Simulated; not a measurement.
**ZnB3Rh4: what SCF settings change**

Aim: run ZnB3Rh4 with the default SCF settings, then change one group of settings at a time and see what moves: the number of iterations, the state or the numbers. ZnB$_{3}$Rh$_{4}$ is taken as a generated cell with substituted elements and displaced atoms (not relaxed), 16 atoms in the cell.

Program: an electronic-structure code. Level of theory: DFT PBE, PAW, plane waves, scalar-relativistic. These are calculated values, not measurements.

2 further runs of the same task are left out: 1 for a known fault of the program, 1 that didn't finish.

**1. Starting point**

It takes space group P1 (No. 1, triclinic). Conventional cell: a = 2.730 Å, b = 2.738 Å, c = 21.895 Å, α = 88.66°, β = 89.63°, γ = 89.88°. B (site symmetry 1) is surrounded by 6 Rh at 1.85 to 2.27 Å. Around B (site symmetry 1) lie 6 Rh at 1.95 to 2.23 Å and 1 Zn at 2.32 Å. Rh (site symmetry 1) is surrounded by 4 B at 2.07 to 2.26 Å. Around Rh (site symmetry 1) lie 4 B at 1.89 to 2.24 Å. B (site symmetry 1) is surrounded by 6 Rh at 2.00 to 2.19 Å. B (site symmetry 1) is surrounded by 6 Rh at 1.89 to 2.31 Å. Around Rh (site symmetry 1) lie 6 B at 2.09 to 2.31 Å. Rh (site symmetry 1) is surrounded by 6 B at 2.00 to 2.25 Å. Only part of the 16 independent sites is listed.

Coordinates:

```
CELL_PARAMETERS angstrom
2.73035 -0.00876 0.00284
-0.07250 21.89332 -0.26012
0.00286 -0.03164 2.73780
ATOMIC_POSITIONS crystal
B 0.99616 0.11439 0.93175
B 0.98539 0.88738 0.01311
Rh 0.00903 0.30200 0.99338
Rh 0.03370 0.69901 0.99630
B 0.99467 0.23032 0.48833
B 0.96888 0.76172 0.53643
Rh 0.52226 0.81129 0.04472
Rh 0.48269 0.19375 0.02356
Rh 0.53379 0.91870 0.52723
Rh 0.46027 0.08227 0.50576
Zn 0.45682 0.50388 0.03394
Rh 0.00123 0.41345 0.48837
Rh 0.98741 0.58236 0.50526
B 0.48194 0.62282 0.97616
B 0.46378 0.37941 0.99849
Zn 0.92380 0.99309 0.01699
```

Labels such as Zn16 number the atoms in the order of the input file.

After the default run come: Broyden, β 0.3, preconditioner LDOS; Anderson, β 0.2, history 12, no preconditioner; Fermi–Dirac width 0.001 eV, no switch to direct minimisation; Methfessel–Paxton smearing, width 0.05 eV; fixed occupations; Fermi–Dirac width 0.0005 eV, no switch to direct minimisation; Anderson, β 0.2, history 8, no preconditioner; Methfessel–Paxton smearing, width 0.8 eV.

The search for lower states is off throughout, and inputs that name a mixer don't switch to direct minimisation unless they say so. Spin polarisation is off.

**2. Default SCF settings**

input.yaml reads:

```yaml
crystal:
  lattice:
    - [2.730355, -0.008758, 0.002843]
    - [-0.072498, 21.893316, -0.260118]
    - [0.002863, -0.031645, 2.737802]
  atoms:
    - { symbol: B, position: [0.996165, 0.114391, 0.931747] }
    - { symbol: B, position: [0.985391, 0.887378, 0.013113] }
    - { symbol: Rh, position: [0.009026, 0.301999, 0.993381] }
    - { symbol: Rh, position: [0.0337, 0.699007, 0.996295] }
    - { symbol: B, position: [0.994672, 0.230321, 0.488325] }
    - { symbol: B, position: [0.968885, 0.76172, 0.536428] }
    - { symbol: Rh, position: [0.522255, 0.811288, 0.044718] }
    - { symbol: Rh, position: [0.482689, 0.193753, 0.02356] }
    - { symbol: Rh, position: [0.533787, 0.918695, 0.527229] }
    - { symbol: Rh, position: [0.460266, 0.082268, 0.505764] }
    - { symbol: Zn, position: [0.456824, 0.503879, 0.033939] }
    - { symbol: Rh, position: [0.001228, 0.413449, 0.488368] }
    - { symbol: Rh, position: [0.987407, 0.582358, 0.505256] }
    - { symbol: B, position: [0.481936, 0.622815, 0.976163] }
    - { symbol: B, position: [0.463781, 0.379407, 0.998488] }
    - { symbol: Zn, position: [0.923801, 0.993086, 0.016992] }
hamiltonian:
  xc: pbe
  pseudopotentials: { kind: paw }
basis:
  ecutwfc: 420
kpoints:
  mp_grid: { grid: [4, 1, 4] }
scf:
  occupations: { method: fermi_dirac, width: 0.1 }
  lower_state_search: "off"
output:
  forces: true
  stress: true
  write_density: true
  write_potential: true
  elf: true
  volumetric_format: npy
```

Started as:

```console
$ dft run input.yaml --threads 2 --pin off --max-ram 5120MiB --backend cpu --events-out ev --progress --plain --runs-dir out
```

Standard output:

```text
Engine: dft, aarch64-unknown-linux-gnu
Pseudopotentials: kind: paw
Pseudopotential: B, paw, valence charge 3, recommended cutoff 420 eV (normal), B.paw
Pseudopotential: Rh, paw, valence charge 17, recommended cutoff 420 eV (normal), Rh.paw
Pseudopotential: Zn, paw, valence charge 12, recommended cutoff 420 eV (normal), Zn.paw
Functional definition: PBE
  parameter kappa = 0.804
  parameter beta = 0.06672455060314922
  exchange = pbe_x(kappa = kappa, mu = beta*pi^2/3)
  correlation = pbe_c(beta = beta)
Crystal: 16 atoms, lattice volume = 163.632 Å³
Basis set: ecut = 420 eV, 3263 PW (Γ), exchange–correlation on 40×300×40 points (8 copies of the dense FFT grid, shifted against one another)
Bands: 107, of which v1, the nominal top of the filled ones, is band 89 counted from 1 (88 counted from 0)
Symmetry: 1 space group operations
Space group: P1 (ITA 1), of the structure as read, at distance tolerance 5.5e-5 Å
k-points: 10 of 16 (time reversal used)
Non-local potential: B, projectors of the file, l = 0: 2, l = 1: 2, l = 2: 1
Non-local potential: Rh, projectors of the file, l = 0: 3, l = 1: 2, l = 2: 2, l = 3: 1
Non-local potential: Zn, projectors of the file, l = 0: 2, l = 1: 2, l = 2: 3, l = 3: 1
PAW form: soft (Blöchl's): semilocal exchange-correlation on the pseudo side does not see the compensation charge
PAW one-centre angular grid: B, 110 points (default); XC on 64 Gauss nodes
PAW one-centre angular grid: Rh, 590 points (default); XC on 64 Gauss nodes
PAW one-centre angular grid: Zn, 590 points (default); XC on 64 Gauss nodes
Initial density: superposition of atomic densities (neutral atoms: chi_scale 0, normalization atom), corrected by the library's trained network
Initial wavefunctions: pseudopotential atomic-orbital guess
Functional: x = pbe(κ = 0.804, μ = 0.2195149727645171), c = pbe(β = 0.06672455060314922)
SCF iter   1: F=—  HF=-58798.801449 eV  |F-HF|=—  |Δ(HF+E_count)|=         —  Δρ=1.70e-2  dr2=2.39e0  ethr=1.77e-3  ⟨swp⟩=5.7  Hψ=3957  notcnv=0  defer=15
preconditioner: auto → Kerker (q_TF=auto, 2.767 Å⁻¹)  [metal: Δε(μ)=0.047 eV  Ē_g=8.713 eV  σ=0.100 eV  W_gap=0.12  n_scr=62 (ndim 8)  ℏωp=31.0 eV  f_vac=0.000  D(μ)=5.03/eV (n_scr^D=30)]
SCF iter   2: F=—  HF=-58798.743170 eV  |F-HF|=—  |Δ(HF+E_count)|=   5.83e-2  Δρ=8.70e-3  dr2=1.13e0  ethr=1.34e-3  ⟨swp⟩=1.1  Hψ=1242  notcnv=0  defer=22
SCF iter   3: F=—  HF=-58798.694091 eV  |F-HF|=—  |Δ(HF+E_count)|=   4.91e-2  Δρ=3.04e-3  dr2=1.50e-1  ethr=6.34e-4  ⟨swp⟩=1.4  Hψ=1031  notcnv=0  defer=25
SCF iter   4: F=—  HF=-58798.687823 eV  |F-HF|=—  |Δ(HF+E_count)|=   6.27e-3  Δρ=2.64e-3  dr2=2.92e-2  ethr=8.45e-5  ⟨swp⟩=2.0  Hψ=1417  notcnv=0  defer=33
SCF iter   5: F=—  HF=-58798.683207 eV  |F-HF|=—  |Δ(HF+E_count)|=   4.62e-3  Δρ=9.87e-4  dr2=7.46e-3  ethr=1.64e-5  ⟨swp⟩=2.0  Hψ=1530  notcnv=0  defer=36
SCF iter   6: F=—  HF=-58798.682736 eV  |F-HF|=—  |Δ(HF+E_count)|=   4.71e-4  Δρ=3.31e-4  dr2=1.70e-3  ethr=4.19e-6  ⟨swp⟩=2.0  Hψ=1121  notcnv=0  defer=36
SCF iter   7: F=—  HF=-58798.682701 eV  |F-HF|=—  |Δ(HF+E_count)|=   3.50e-5  Δρ=1.36e-4  dr2=3.30e-4  ethr=9.57e-7  ⟨swp⟩=1.0  Hψ=1070  notcnv=0  defer=36
SCF iter   8: F=—  HF=-58798.682699 eV  |F-HF|=—  |Δ(HF+E_count)|=   2.14e-6  Δρ=6.24e-5  dr2=4.69e-5  ethr=1.85e-7  ⟨swp⟩=1.1  Hψ=1028  notcnv=0  defer=36
SCF iter   9: F=—  HF=-58798.682693 eV  |F-HF|=—  |Δ(HF+E_count)|=   5.91e-6  Δρ=5.27e-5  dr2=1.06e-5  ethr=2.63e-8  ⟨swp⟩=2.0  Hψ=1287  notcnv=0  defer=36
SCF iter  10: F=—  HF=-58798.682691 eV  |F-HF|=—  |Δ(HF+E_count)|=   1.96e-6  Δρ=1.51e-5  dr2=2.88e-6  ethr=5.95e-9  ⟨swp⟩=2.0  Hψ=1361  notcnv=0  defer=36
SCF iter  11: F=—  HF=-58798.682691 eV  |F-HF|=—  |Δ(HF+E_count)|=   8.58e-8  Δρ=7.98e-6  dr2=5.06e-7  ethr=1.62e-9  ⟨swp⟩=2.0  Hψ=1053  notcnv=0  defer=36
SCF iter  12: F=-58798.682691 eV  HF=-58798.682691 eV  |F-HF|=5.49e-8  |Δ(HF+E_count)|=   1.55e-8  Δρ=2.46e-6  dr2=5.98e-8  ethr=5.62e-11  ⟨swp⟩=12.8  Hψ=7290  notcnv=0
SCF 1 converged in 12 iterations: F = -58798.682691 eV  dr2 = 5.98e-8
SCF converged after 12 iterations
Free energy (F): -58798.682691 eV
Harris-Foulkes:  -58798.682691 eV  (|F-HF|=5.49e-8)
Internal energy: -58798.497948 eV  (E = F + TS)
E sigma→0 (E₀):  -58798.590320 eV
Entropy (-TS):   -0.184743 eV (-11.546 meV/atom)
Fermi energy:    20.426585 eV
--- Per-component energies (eV) ---
  E_band       = -485.050741
  E_kinetic    = 5202.161100
  E_local      = -16976.856959  (includes V_loc(G=0)·N_el)
  E_nonlocal   = 4135.143859
  E_hartree    = 6363.709652
  E_xc         = -2266.678417
  E_vxc        = -2594.463615  (∫ρ·V_xc dr)
  E_paw        = -32823.586856  (= ΣΔE_a)
  E_vpaw       = -2978.459116  (= ΣTr[D̂ρ^β])
  E_aug_tail   = 0.006288  (compensation charges beyond the density's cutoff)
  E_ewald      = -22432.396615
  E_smearing   = -0.184743  (= −TS)
  E_closure    = -0.000000  (closes the sum)
  Σ components = -58798.682691   (vs F -58798.682691, Δ=0.00e0)
--- Forces (eV/Å), atoms counted from 1 ---
  atom   1  B     -1.67674738     1.84551079     3.20517790
  atom   2  B      1.95491837    -1.80975523     0.30644830
  atom   3  Rh    -0.45431287     1.08678085    -0.03065072
  atom   4  Rh    -0.31882377    -2.83918283     0.91495265
  atom   5  B     -0.26710067     1.69670553     1.30857044
  atom   6  B      0.25829910     2.35959102    -0.78927179
  atom   7  Rh    -0.77905713    -1.22802739    -0.27630972
  atom   8  Rh     0.42864088    -2.06423976    -1.54165513
  atom   9  Rh    -2.92031178     0.46149122    -0.47076365
  atom  10  Rh     1.44609516    -2.66290066    -2.87238067
  atom  11  Zn     0.37181259    -1.42671744    -0.52870996
  atom  12  Rh    -1.31307604     2.21842481     0.79530250
  atom  13  Rh    -0.43594084     0.62326199    -0.55240056
  atom  14  B      0.72095890     0.57679778     0.88911533
  atom  15  B      1.57040233    -1.84432989    -0.59152594
  atom  16  Zn     1.41424523     3.00660860     0.23409930
  max |Σ_I F_I| component: 1.94e-5 eV/Å
--- Stress (GPa, compression-positive) ---
       34.713407      -2.010428      -1.331153
       -2.010427      38.221332       5.646467
       -1.331153       5.646467      40.120535
  P = ⅓ Tr σ = 37.6851 GPa (376.851 kbar)
--- Band table (eV; the first three rows and the last of 10) ---
  k-point 0: bands = ["-59.0508", "-58.9728", "-58.8824", "-58.8274", "-58.8072", "-58.7661", "-58.6640", "-58.2239", "-26.9912", "-26.9859", "-26.9708", "-26.9423", "-26.9106", "-26.8408", "-26.8248", "-26.8096", "-26.7277", "-26.7258", "-26.7071", "-26.6964", "-26.6794", "-26.6600", "-26.6150", "-26.5806", "-26.5350", "-26.5297", "-26.4640", "-26.4463", "-26.2997", "-26.2384", "-25.9184", "-25.8443", "8.0055", "8.3367", "8.7089", "9.2014", "9.6685", "10.0332", "11.7321", "11.9914", "12.0813", "12.3393", "12.3955", "12.8034", "12.8372", "12.8488", "13.1861", "13.1947", "13.2245", "13.3912", "13.4529", "13.8417", "14.0743", "14.2369", "14.3661", "14.4340", "14.5768", "14.6189", "14.7873", "14.8858", "15.0616", "15.2361", "15.5435", "15.8136", "15.8918", "16.0394", "16.0488", "16.1913", "16.2250", "16.4791", "16.7866", "16.9957", "17.0934", "17.2059", "17.7893", "17.8253", "18.0473", "18.0673", "18.3444", "18.5712", "18.7949", "18.8023", "18.8929", "18.9948", "19.1014", "19.1556", "19.1984", "19.3082", "19.5054", "19.5251", "19.7581", "20.2620", "22.4976", "23.5226", "23.9345", "24.0600", "24.1205", "24.3511", "24.4767", "24.7315", "25.1288", "25.1916", "25.3469", "25.5932", "26.1333", "26.2676", "26.4536"]
  k-point 1: bands = ["-59.0345", "-58.9540", "-58.8685", "-58.8112", "-58.7907", "-58.7495", "-58.6482", "-58.2086", "-27.1521", "-27.0632", "-26.9769", "-26.9552", "-26.9486", "-26.8912", "-26.8872", "-26.8780", "-26.8634", "-26.8093", "-26.7528", "-26.7524", "-26.7079", "-26.6622", "-26.6478", "-26.6329", "-26.5978", "-26.5238", "-26.4925", "-26.4673", "-26.3072", "-26.2243", "-26.0843", "-25.8306", "9.2351", "9.4391", "9.9095", "10.3086", "10.6196", "10.9662", "12.0606", "12.2967", "12.3921", "12.6711", "12.7608", "12.7911", "12.8924", "12.9209", "13.0317", "13.0746", "13.1996", "13.2798", "13.3739", "13.7401", "13.8485", "14.0676", "14.4440", "14.7003", "14.8237", "14.9085", "15.0008", "15.1695", "15.5916", "15.6456", "15.8030", "15.8882", "15.9649", "16.0625", "16.1271", "16.2115", "16.3368", "16.4778", "16.6690", "16.7373", "16.8010", "16.8742", "17.2365", "17.4079", "17.6070", "17.6671", "18.1528", "18.1928", "18.3275", "18.4505", "18.5457", "18.7024", "18.9162", "18.9607", "19.0409", "19.2128", "19.4704", "19.5806", "20.1156", "20.4717", "21.8998", "22.3335", "22.6192", "22.8365", "23.0183", "23.6626", "23.8473", "24.1294", "25.1823", "25.5849", "25.9060", "26.1229", "26.3751", "26.8385", "27.0325"]
  k-point 2: bands = ["-59.0181", "-58.9351", "-58.8546", "-58.7949", "-58.7741", "-58.7328", "-58.6323", "-58.1932", "-27.3400", "-27.2163", "-27.1486", "-27.0647", "-27.0605", "-26.9663", "-26.9389", "-26.8987", "-26.8706", "-26.8561", "-26.8140", "-26.7437", "-26.7067", "-26.6808", "-26.6445", "-26.6310", "-26.6292", "-26.5232", "-26.4707", "-26.4505", "-26.3225", "-26.2381", "-26.2103", "-25.8169", "11.1576", "11.2115", "11.2440", "11.6062", "11.7478", "11.7806", "12.0111", "12.0658", "12.2790", "12.4227", "12.5014", "12.5235", "12.8274", "12.8833", "12.9345", "13.0888", "13.1802", "13.1930", "13.3377", "13.5007", "13.8301", "13.8403", "14.7066", "15.0908", "15.1485", "15.1801", "15.1930", "15.2830", "15.4965", "15.5702", "15.6979", "15.7284", "15.7858", "15.8777", "15.9775", "16.0578", "16.1302", "16.3852", "16.5552", "16.7452", "16.8186", "17.0038", "17.5596", "17.7076", "17.7304", "18.1562", "18.3558", "18.4981", "18.5107", "18.5847", "18.7698", "18.9541", "19.0767", "19.1610", "19.2967", "19.5923", "19.6453", "20.1360", "20.6552", "20.9175", "21.0704", "21.2153", "22.2097", "22.3089", "22.3318", "22.5290", "22.9133", "23.0025", "23.0233", "23.7724", "23.8348", "23.9951", "26.9265", "27.0876", "27.4717"]
  k-point 9: bands = ["-58.9838", "-58.9007", "-58.8214", "-58.7606", "-58.7410", "-58.6994", "-58.6020", "-58.1626", "-27.3148", "-27.2908", "-27.2435", "-27.1786", "-27.1437", "-27.0679", "-27.0608", "-27.0161", "-27.0127", "-27.0032", "-26.9827", "-26.9176", "-26.8203", "-26.7924", "-26.7567", "-26.7278", "-26.5999", "-26.5085", "-26.4842", "-26.4364", "-26.4153", "-26.3139", "-26.2026", "-26.1376", "9.9345", "10.7032", "10.8211", "11.0246", "11.1759", "11.6997", "12.1226", "12.2163", "12.2963", "12.3809", "12.5039", "12.5517", "12.8675", "13.0983", "13.2599", "13.3416", "13.5061", "13.5265", "13.5968", "13.6616", "13.7320", "13.8451", "14.0477", "14.2721", "14.4378", "14.5322", "14.5368", "14.8488", "15.0962", "15.2518", "15.4039", "15.5792", "16.2197", "16.7450", "16.9260", "17.1180", "17.4959", "17.9292", "18.0864", "18.3075", "18.4423", "18.5186", "18.5794", "18.8142", "19.2801", "19.5303", "20.0247", "20.1206", "20.1926", "20.3121", "20.4375", "20.4449", "20.4520", "20.7002", "20.8537", "20.9240", "21.1745", "21.2219", "21.4415", "21.4736", "21.7491", "22.0460", "22.1370", "22.2591", "22.4828", "22.6273", "24.1772", "24.5278", "25.8463", "26.0060", "26.2930", "26.4118", "26.5136", "26.6520", "26.9434"]
```

It took 20 s on 2 threads of Arm Neoverse V1, shared host; peak memory 0.56 GiB.

The reference: 12 iterations with the default settings (MSR1 mixing, preconditioner Kerker); with no gap on the k-mesh.

Density in a lattice plane of the grid's cell (edges 2.73 and 21.89 Å, at 0.013 of the third edge), which holds B and Rh and Zn.

Values in e/Å³, 12 rows by 6 columns:
```
 0.63  0.51  0.40  0.40  0.50  0.63
 0.41  0.61  3.05  7.07  4.38  0.94
 0.57  0.47  0.32  0.29  0.31  0.42
 3.11  2.14  0.77  0.48  0.52  1.33
 0.38  0.39  0.41  0.43  0.39  0.37
 0.21  0.79 13.19 32.98  2.65  0.32
 0.39  0.42  0.45  0.43  0.38  0.36
 3.48  2.06  0.69  0.44  0.54  1.70
 0.53  0.45  0.38  0.37  0.34  0.42
 0.40  0.73  3.05  5.07  2.29  0.56
 0.52  0.51  0.43  0.38  0.39  0.45
21.19  1.40  0.26  0.22  1.18 18.21
```
Columns run along the first of these edges and rows up along the second, over one cell in 6 and 12 even steps from the bottom left corner. Atoms in the plane (fractional): B at (0.99, 0.89), Rh at (0.01, 0.30), Rh at (0.03, 0.70), Rh at (0.52, 0.81), Rh at (0.48, 0.19), Zn at (0.46, 0.50), B at (0.48, 0.62), B at (0.46, 0.38), Zn at (0.92, 0.99).

ELF in the same plane.

Ten even steps from '0' (0.00) to '9' (0.77):
```
333433
066365
864446
328994
322332
994338
248784
367475
432223
320002
433233
366375
248773
994338
223322
349983
863337
275366
333333
012210
```
Columns run along the first of these edges and rows up along the second, over one cell in 6 and 20 even steps from the bottom left corner. Atoms in the plane (fractional): B at (0.99, 0.89), Rh at (0.01, 0.30), Rh at (0.03, 0.70), Rh at (0.52, 0.81), Rh at (0.48, 0.19), Zn at (0.46, 0.50), B at (0.48, 0.62), B at (0.46, 0.38), Zn at (0.92, 0.99).

Both are smooth fields of the valence electrons: close to the nuclei they are not physical.

Maxima of ELF outside the ion cores: 0.72 on the B–Rh line, 0.7 Å from B; 0.69 beside B, off the lines to its neighbours, 0.7 Å from B; 0.67 in the shell around B, 0.6 Å from B.

**3. Broyden, β 0.3, preconditioner LDOS**

Edit input.yaml of step 2 so:

```diff
@@ -32,2 +32,5 @@
   lower_state_search: "off"
+  algorithm: density_mixing
+  max_iter: 70
+  mixing: { algorithm: broyden, beta: 0.3, preconditioner: ldos }
 output:
@@ -35,5 +38 @@
   stress: true
-  write_density: true
-  write_potential: true
-  elf: true
-  volumetric_format: npy
```

Started as:

```console
$ dft run input.yaml --threads 2 --pin off --max-ram 5120MiB --backend cpu --events-out ev --progress --plain --runs-dir out
```

Standard output, shortened:

```text
[... 12 lines as in an earlier run ...]
Bands: 105, of which v1, the nominal top of the filled ones, is band 89 counted from 1 (88 counted from 0)
[... 13 lines as in an earlier run ...]
SCF iter   1: F=—  HF=-58798.801512 eV  |F-HF|=—  |Δ(HF+E_count)|=         —  Δρ=1.69e-2  dr2=2.39e0  ethr=1.77e-3  ⟨swp⟩=5.4  Hψ=3810  notcnv=0  defer=13
[...]
SCF iter  10: F=-58798.682691 eV  HF=-58798.682691 eV  |F-HF|=4.16e-8  |Δ(HF+E_count)|=   1.06e-7  Δρ=6.09e-6  dr2=6.08e-8  ethr=5.62e-11  ⟨swp⟩=3.0  Hψ=3670  notcnv=0
[...]
SCF converged after 10 iterations
Stability not checked: this state was not tested for a lower state beside it, because the mixer in use, unlike msr1, does not test its closes by its own steps (another_mixer; see scf.mixing.algorithm and scf.lower_state_search)
Free energy (F): -58798.682691 eV
[...]
E sigma→0 (E₀):  -58798.590318 eV
Entropy (-TS):   -0.184746 eV (-11.547 meV/atom)
Fermi energy:    20.426571 eV
[... 38 lines left out: energy terms, forces, stress ...]
```

It took 13 s on 2 threads of Arm Neoverse V1, shared host; peak memory 0.53 GiB.

It takes 10 iterations (default 12). Against the default run: the same free energy.

**4. Anderson, β 0.2, history 12, no preconditioner**

Edit input.yaml of step 3 so:

```diff
@@ -34,3 +34,3 @@
   max_iter: 70
-  mixing: { algorithm: broyden, beta: 0.3, preconditioner: ldos }
+  mixing: { algorithm: anderson, ndim: 12, beta: 0.2, preconditioner: none }
 output:
```

Started as:

```console
$ dft run input.yaml --threads 2 --pin off --max-ram 5120MiB --backend cpu --events-out ev --progress --plain --runs-dir out
```

Standard output, shortened:

```text
[... 26 lines as in an earlier run ...]
SCF iter   1: F=—  HF=-58798.801517 eV  |F-HF|=—  |Δ(HF+E_count)|=         —  Δρ=1.69e-2  dr2=2.39e0  ethr=1.77e-3  ⟨swp⟩=5.4  Hψ=3810  notcnv=0  defer=13
[...]
SCF iter  18: F=-58798.682691 eV  HF=-58798.682691 eV  |F-HF|=8.98e-9  |Δ(HF+E_count)|=   7.75e-9  Δρ=6.00e-6  dr2=2.22e-8  ethr=5.62e-11  ⟨swp⟩=3.0  Hψ=3462  notcnv=0
[...]
SCF converged after 18 iterations
[... 1 line as in an earlier run ...]
Free energy (F): -58798.682691 eV
[...]
E sigma→0 (E₀):  -58798.590319 eV
Entropy (-TS):   -0.184745 eV (-11.547 meV/atom)
Fermi energy:    20.426583 eV
[... 38 lines left out: energy terms, forces, stress ...]
```

Run time: 19 s. Hardware: 2 threads of Arm Neoverse V1, shared host; peak memory 0.53 GiB.

It takes 18 iterations (default 12). Against the default run: the same free energy.

(Part 1 of 2 ends here.)
